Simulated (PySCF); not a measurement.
# MnI (quintet): the SCF solver's settings

Do solver options change the result for MnI (quintet), or only the number of cycles?

Program: PySCF 2.14.0. Level of theory: method and basis as typed in the scripts. These are calculated values, not measurements.

4 further runs of the same task are left out: 4 that didn't finish.

**1. The system as given**

MnI (quintet): 2 atoms, charge 0, spin multiplicity 5.

Bond lengths: Mn1–I2 2.430 Å.

**2. The run that the others are compared with**

The input, input.py:

```python
from pyscf import gto, scf, mp

mol = gto.M(
    atom='Mn 0 0 0; I 0 0 2.43',
    basis='def2-svp',
    ecp={'I': 'def2-svp'},
    charge=0,
    spin=4,
    verbose=4,
)
mf = scf.UHF(mol)
mf.level_shift = 0.3
mf = mf.newton()
mf.kernel()
mp.MP2(mf, frozen=9).kernel()
mf.dip_moment()
print('orbital energies (hartree):', [e[max(0, n-3):n+3].round(4) for e, n in zip(mf.mo_energy, mol.nelec)])
```

Command:

```sh
$ python input.py
```

The log of this run is left out.

It gives: E(SCF) = -1446.212628 Eh, 6 macro-iterations, E(MP2) − E(SCF) = -0.34280 Eh, ⟨S²⟩ = 6.005, μ = 3.31 D (of the SCF density).

The bond length is a typed value, not an optimised one. No search for the lowest state was made; open d or f shells can end in a higher solution. The quintet is typed in the script; nothing here shows that it is the ground state.

**3. Damping 0.8**

Edit 1 changes damping: none → 0.8.

Changes to input.py since step 2:

```diff
@@ -12,2 +12,4 @@
 mf.level_shift = 0.3
+mf.damp = 0.8
+mf.diis_start_cycle = 8
 mf = mf.newton()
```

Command:

```sh
$ python input.py
```

The program printed:

```text
PySCF version 2.14.0

[INPUT] verbose = 4
[INPUT] num. atoms = 2
[INPUT] num. electrons = 50
[INPUT] charge = 0
[INPUT] spin (= nelec alpha-beta = 2S) = 4
[INPUT] symmetry False subgroup None
[INPUT] Mole.unit = angstrom
[INPUT] Symbol           X                Y                Z      unit          X                Y                Z       unit  Magmom
[INPUT]  1 Mn     0.000000000000   0.000000000000   0.000000000000 AA    0.000000000000   0.000000000000   0.000000000000 Bohr   0.0
[INPUT]  2 I      0.000000000000   0.000000000000   2.430000000000 AA    0.000000000000   0.000000000000   4.592034482693 Bohr   0.0

nuclear repulsion = 136.105249722222
number of shells = 21
number of NR pGTOs = 134
number of NR cGTOs = 57
basis = def2-svp
ecp = {'I': 'def2-svp'}

******** <class 'pyscf.soscf.newton_ah.SecondOrderUHF'> ********
method = SecondOrderUHF
initial guess = minao
damping factor = 0.8
level_shift factor = 0.3
DIIS = <class 'pyscf.scf.diis.CDIIS'>
diis_start_cycle = 8
diis_space = 8
diis_damp = 0
SCF conv_tol = 1e-09
SCF conv_tol_grad = None
SCF max_cycles = 50
direct_scf = True
direct_scf_tol = 1e-13
number electrons alpha = 27  beta = 23
******** <class 'pyscf.scf.uhf.UHF'> Newton solver flags ********
SCF tol = 1e-09
conv_tol_grad = None
max. SCF cycles = 50
direct_scf = True
direct_scf_tol = 1e-13
max_cycle_inner = 12
max_stepsize = 0.05
ah_start_tol = 1e+09
ah_level_shift = 0
ah_conv_tol = 1e-12
ah_lindep = 1e-14
ah_start_cycle = 1
ah_max_cycle = 40
ah_grad_trust_region = 2.5
kf_interval = 4
kf_trust_region = 5
canonicalization = True
Set conv_tol_grad to 3.16228e-05

[... the frontier-level lines of each cycle are left out ...]

Initial guess E= -1431.57064813466  |g|= 3.66444
macro= 0  E= -1441.55566625114  delta_E= -9.98502  |g|= 3.26634  3 KF 15 JK
macro= 1  E= -1444.04649699671  delta_E= -2.49083  |g|= 2.31109  2 KF 14 JK
macro= 2  E= -1445.83983395701  delta_E= -1.79334  |g|= 0.612948  3 KF 15 JK
macro= 3  E= -1446.20238112396  delta_E= -0.362547  |g|= 0.153424  3 KF 11 JK
macro= 4  E= -1446.21262786579  delta_E= -0.0102467  |g|= 7.36414e-05  5 KF 21 JK
macro= 5  E= -1446.21262786579  delta_E= 1.81899e-12  |g|= 9.65956e-06  1 KF 2 JK
Canonicalize SCF orbitals
macro X = 6  E=-1446.21262786579  |g|= 9.65956e-06  total 18 KF 85 JK
converged SCF energy = -1446.21262786579  <S^2> = 6.0051477  2S+1 = 5.0020586

******** <class 'pyscf.mp.ump2.UMP2'> ********
nocc = (np.int64(18), np.int64(14)), nmo = (48, 48)
frozen orbitals 9
E(UMP2) = -1446.5554310341  E_corr = -0.342803168309664
E(SCS-UMP2) = -1446.52536393126  E_corr = -0.312736065468981
E_corr(same-spin) = -0.113801234426094
E_corr(oppo-spin) = -0.229001933883569
Dipole moment(X, Y, Z, Debye):  0.00000,  0.00000, -3.30736
orbital energies (hartree): [array([-0.3585, -0.3585, -0.2701,  0.0588,  0.0982,  0.0982]), array([-0.3788, -0.3615, -0.3615,  0.0167,  0.1348,  0.1603])]
```

Wall time 3.4 s (1 thread, shared host).

This run: E(SCF) = -1446.212628 Eh (no change), 6 macro-iterations, E(MP2) − E(SCF) = -0.34280 Eh, ⟨S²⟩ = 6.005, μ = 3.31 D (of the SCF density).

**4. Level shift 0.5 hartree**

Edit 2 changes level shift: 0.3 hartree → 0.5 hartree.

Changes to input.py since step 2:

```diff
@@ -11,3 +11,3 @@
 mf = scf.UHF(mol)
-mf.level_shift = 0.3
+mf.level_shift = 0.5
 mf = mf.newton()
```

Command:

```sh
$ python input.py
```

The program printed:

```text
[... 23 set-up lines left out, the same as in an earlier log ...]
damping factor = 0
level_shift factor = 0.5
[... 1 set-up line left out, the same as in an earlier log ...]
diis_start_cycle = 1
[... 35 set-up lines left out, the same as in an earlier log ...]
macro= 0  E= -1441.55566625114  delta_E= -9.98502  |g|= 3.26634  3 KF 15 JK
macro= 1  E= -1444.04649699671  delta_E= -2.49083  |g|= 2.31109  2 KF 14 JK
macro= 2  E= -1445.83983395701  delta_E= -1.79334  |g|= 0.612948  3 KF 15 JK
macro= 3  E= -1446.20238112396  delta_E= -0.362547  |g|= 0.153424  3 KF 11 JK
macro= 4  E= -1446.21262786579  delta_E= -0.0102467  |g|= 7.36414e-05  5 KF 21 JK
macro= 5  E= -1446.21262786579  delta_E= 1.81899e-12  |g|= 9.65956e-06  1 KF 2 JK
Canonicalize SCF orbitals
macro X = 6  E=-1446.21262786579  |g|= 9.65956e-06  total 18 KF 85 JK
converged SCF energy = -1446.21262786579  <S^2> = 6.0051477  2S+1 = 5.0020586

******** <class 'pyscf.mp.ump2.UMP2'> ********
nocc = (np.int64(18), np.int64(14)), nmo = (48, 48)
frozen orbitals 9
E(UMP2) = -1446.5554310341  E_corr = -0.342803168309664
E(SCS-UMP2) = -1446.52536393126  E_corr = -0.312736065468981
E_corr(same-spin) = -0.113801234426094
E_corr(oppo-spin) = -0.229001933883569
Dipole moment(X, Y, Z, Debye):  0.00000,  0.00000, -3.30736
orbital energies (hartree): [array([-0.3585, -0.3585, -0.2701,  0.0588,  0.0982,  0.0982]), array([-0.3788, -0.3615, -0.3615,  0.0167,  0.1348,  0.1603])]
```

Wall time 3.4 s (1 thread, shared host).

Result: E(SCF) = -1446.212628 Eh (no change), 6 macro-iterations, E(MP2) − E(SCF) = -0.34280 Eh, ⟨S²⟩ = 6.005, μ = 3.31 D (of the SCF density).

**5. Initial guess 1e**

Edit 3 changes initial guess: minao → 1e.

Changes to input.py since step 2:

```diff
@@ -11,2 +11,3 @@
 mf = scf.UHF(mol)
+mf.init_guess = '1e'
 mf.level_shift = 0.3
```

Command:

```sh
$ python input.py
```

The program printed:

```text
[... 22 set-up lines left out, the same as in an earlier log ...]
initial guess = 1e
[... 31 set-up lines left out, the same as in an earlier log ...]
Initial guess from hcore.
[... the frontier-level lines of each cycle are left out ...]
[... 1 set-up line left out, the same as in an earlier log ...]
[... 1 set-up line left out, the same as in an earlier log ...]
[... 1 set-up line left out, the same as in an earlier log ...]
[... 1 set-up line left out, the same as in an earlier log ...]
Initial guess E= -1342.12366353013  |g|= 4.15221
macro= 0  E= -1345.88036243086  delta_E= -3.7567  |g|= 5.09448  3 KF 15 JK
macro= 1  E= -1361.88101025101  delta_E= -16.0006  |g|= 10.4596  3 KF 15 JK
macro= 2  E= -1396.28620961627  delta_E= -34.4052  |g|= 12.2471  3 KF 15 JK
macro= 3  E= -1422.68073629806  delta_E= -26.3945  |g|= 8.77327  3 KF 15 JK
macro= 4  E= -1437.31831986407  delta_E= -14.6376  |g|= 4.12364  3 KF 15 JK
macro= 5  E= -1441.64443731001  delta_E= -4.32612  |g|= 2.52271  3 KF 15 JK
macro= 6  E= -1444.95232945149  delta_E= -3.30789  |g|= 0.795288  3 KF 15 JK
macro= 7  E= -1445.71610359393  delta_E= -0.763774  |g|= 0.335822  3 KF 17 JK
macro= 8  E= -1445.83949594947  delta_E= -0.123392  |g|= 0.134024  3 KF 20 JK
macro= 9  E= -1445.89352001237  delta_E= -0.0540241  |g|= 0.0992844  4 KF 20 JK
macro= 10  E= -1446.04325499622  delta_E= -0.149735  |g|= 0.241958  4 KF 20 JK
macro= 11  E= -1446.19899633323  delta_E= -0.155741  |g|= 0.158805  4 KF 20 JK
macro= 12  E= -1446.24685500643  delta_E= -0.0478587  |g|= 0.0725898  4 KF 20 JK
macro= 13  E= -1446.27868048741  delta_E= -0.0318255  |g|= 0.204974  4 KF 20 JK
macro= 14  E= -1446.29573667275  delta_E= -0.0170562  |g|= 0.0052694  4 KF 26 JK
macro= 15  E= -1446.29786586205  delta_E= -0.00212919  |g|= 0.0325592  3 KF 13 JK
macro= 16  E= -1446.29986233965  delta_E= -0.00199648  |g|= 0.0213105  3 KF 15 JK
macro= 17  E= -1446.30022268405  delta_E= -0.000360344  |g|= 0.000946927  4 KF 29 JK
macro= 18  E= -1446.30022424128  delta_E= -1.55723e-06  |g|= 1.98304e-05  4 KF 32 JK
macro= 19  E= -1446.30022424128  delta_E= -4.54747e-13  |g|= 7.60727e-06  1 KF 2 JK
Canonicalize SCF orbitals
macro X = 20  E=-1446.30022424128  |g|= 7.60727e-06  total 67 KF 380 JK
converged SCF energy = -1446.30022424128  <S^2> = 6.8977979  2S+1 = 5.3470732

******** <class 'pyscf.mp.ump2.UMP2'> ********
nocc = (np.int64(18), np.int64(14)), nmo = (48, 48)
frozen orbitals 9
E(UMP2) = -1446.63850988205  E_corr = -0.338285640771883
E(SCS-UMP2) = -1446.60460889365  E_corr = -0.304384652367011
E_corr(same-spin) = -0.117182442183749
E_corr(oppo-spin) = -0.221103198588135
Dipole moment(X, Y, Z, Debye): -0.00000,  0.00000, -4.01663
orbital energies (hartree): [array([-0.3519, -0.3519, -0.2784,  0.1067,  0.1069,  0.1069]), array([-0.3798, -0.3571, -0.3571,  0.0115,  0.1634,  0.184 ])]
```

It took 8.1 s on 1 thread, shared host.

Outcome: E(SCF) = -1446.300224 Eh (-2.3836 eV from the base), 20 macro-iterations, E(MP2) − E(SCF) = -0.33829 Eh, ⟨S²⟩ = 6.898, μ = 4.02 D (of the SCF density).

⟨S²⟩ = 6.90 against 6.00 for a pure state: the determinant is spin-contaminated.

**6. Damping 0.2**

Edit 4 changes damping: none → 0.2.

Changes to input.py since step 2:

```diff
@@ -12,2 +12,4 @@
 mf.level_shift = 0.3
+mf.damp = 0.2
+mf.diis_start_cycle = 8
 mf = mf.newton()
```

Command:

```sh
$ python input.py
```

The program printed:

```text
[... 23 set-up lines left out, the same as in an earlier log ...]
damping factor = 0.2
[... 38 set-up lines left out, the same as in an earlier log ...]
macro= 0  E= -1441.55566625114  delta_E= -9.98502  |g|= 3.26634  3 KF 15 JK
macro= 1  E= -1444.04649699671  delta_E= -2.49083  |g|= 2.31109  2 KF 14 JK
macro= 2  E= -1445.83983395701  delta_E= -1.79334  |g|= 0.612948  3 KF 15 JK
macro= 3  E= -1446.20238112396  delta_E= -0.362547  |g|= 0.153424  3 KF 11 JK
macro= 4  E= -1446.21262786579  delta_E= -0.0102467  |g|= 7.36414e-05  5 KF 21 JK
macro= 5  E= -1446.21262786579  delta_E= 1.81899e-12  |g|= 9.65956e-06  1 KF 2 JK
Canonicalize SCF orbitals
macro X = 6  E=-1446.21262786579  |g|= 9.65956e-06  total 18 KF 85 JK
converged SCF energy = -1446.21262786579  <S^2> = 6.0051477  2S+1 = 5.0020586

******** <class 'pyscf.mp.ump2.UMP2'> ********
nocc = (np.int64(18), np.int64(14)), nmo = (48, 48)
frozen orbitals 9
E(UMP2) = -1446.5554310341  E_corr = -0.342803168309664
E(SCS-UMP2) = -1446.52536393126  E_corr = -0.312736065468981
E_corr(same-spin) = -0.113801234426094
E_corr(oppo-spin) = -0.229001933883569
Dipole moment(X, Y, Z, Debye):  0.00000,  0.00000, -3.30736
orbital energies (hartree): [array([-0.3585, -0.3585, -0.2701,  0.0588,  0.0982,  0.0982]), array([-0.3788, -0.3615, -0.3615,  0.0167,  0.1348,  0.1603])]
```

Wall time 3.4 s (1 thread, shared host).

Outcome: E(SCF) = -1446.212628 Eh (no change), 6 macro-iterations, E(MP2) − E(SCF) = -0.34280 Eh, ⟨S²⟩ = 6.005, μ = 3.31 D (of the SCF density).

**7. All runs together**

| run | E(SCF) (hartree) | from base (eV) | cycles | gap, α spin (eV) | SCF dipole (D) | after the SCF |
| --- | --- | --- | --- | --- | --- | --- |
| base | -1446.212628 | 0 | 6 macro | 8.95 | 3.31 | MP2 correlation -9.328 eV, core frozen |
| damping 0.8 | -1446.212628 | 0.0000 | 6 macro | 8.95 | 3.31 | MP2 correlation -9.328 eV, core frozen |
| level shift 0.5 hartree | -1446.212628 | 0.0000 | 6 macro | 8.95 | 3.31 | MP2 correlation -9.328 eV, core frozen |
| initial guess 1e | -1446.300224 | -2.3836 | 20 macro | 10.48 | 4.02 | MP2 correlation -9.205 eV, core frozen |
| damping 0.2 | -1446.212628 | 0.0000 | 6 macro | 8.95 | 3.31 | MP2 correlation -9.328 eV, core frozen |

Wall time on 1 thread, shared host, start-up included: base 3.5 s; damping 0.8 3.4 s; level shift 0.5 hartree 3.4 s; initial guess 1e 8.1 s; damping 0.2 3.4 s.

Distance from each run's final energy (log10 hartree) by cycle:

| run | cycle 1 | cycle 2 | cycle 3 | cycle 5 | cycle 8 | cycle 12 |
| --- | --- | --- | --- | --- | --- | --- |
| base | 0.7 | 0.3 | -0.4 | < -11 | done | done |
| damping 0.8 | 0.7 | 0.3 | -0.4 | < -11 | done | done |
| level shift 0.5 hartree | 0.7 | 0.3 | -0.4 | < -11 | done | done |
| initial guess 1e | 2.0 | 1.9 | 1.7 | 1.0 | -0.2 | -1.0 |
| damping 0.2 | 0.7 | 0.3 | -0.4 | < -11 | done | done |

In words: The SCF energy stays the same, to the digits that matter, with damping 0.8 or level shift 0.5 hartree or damping 0.2. With initial guess 1e the SCF ends in another solution, 2.38 eV lower: the path to self-consistency decides the state here. The cycles with damping 0.8 or level shift 0.5 hartree or damping 0.2 repeat those of the base digit for digit, so the setting never acted.
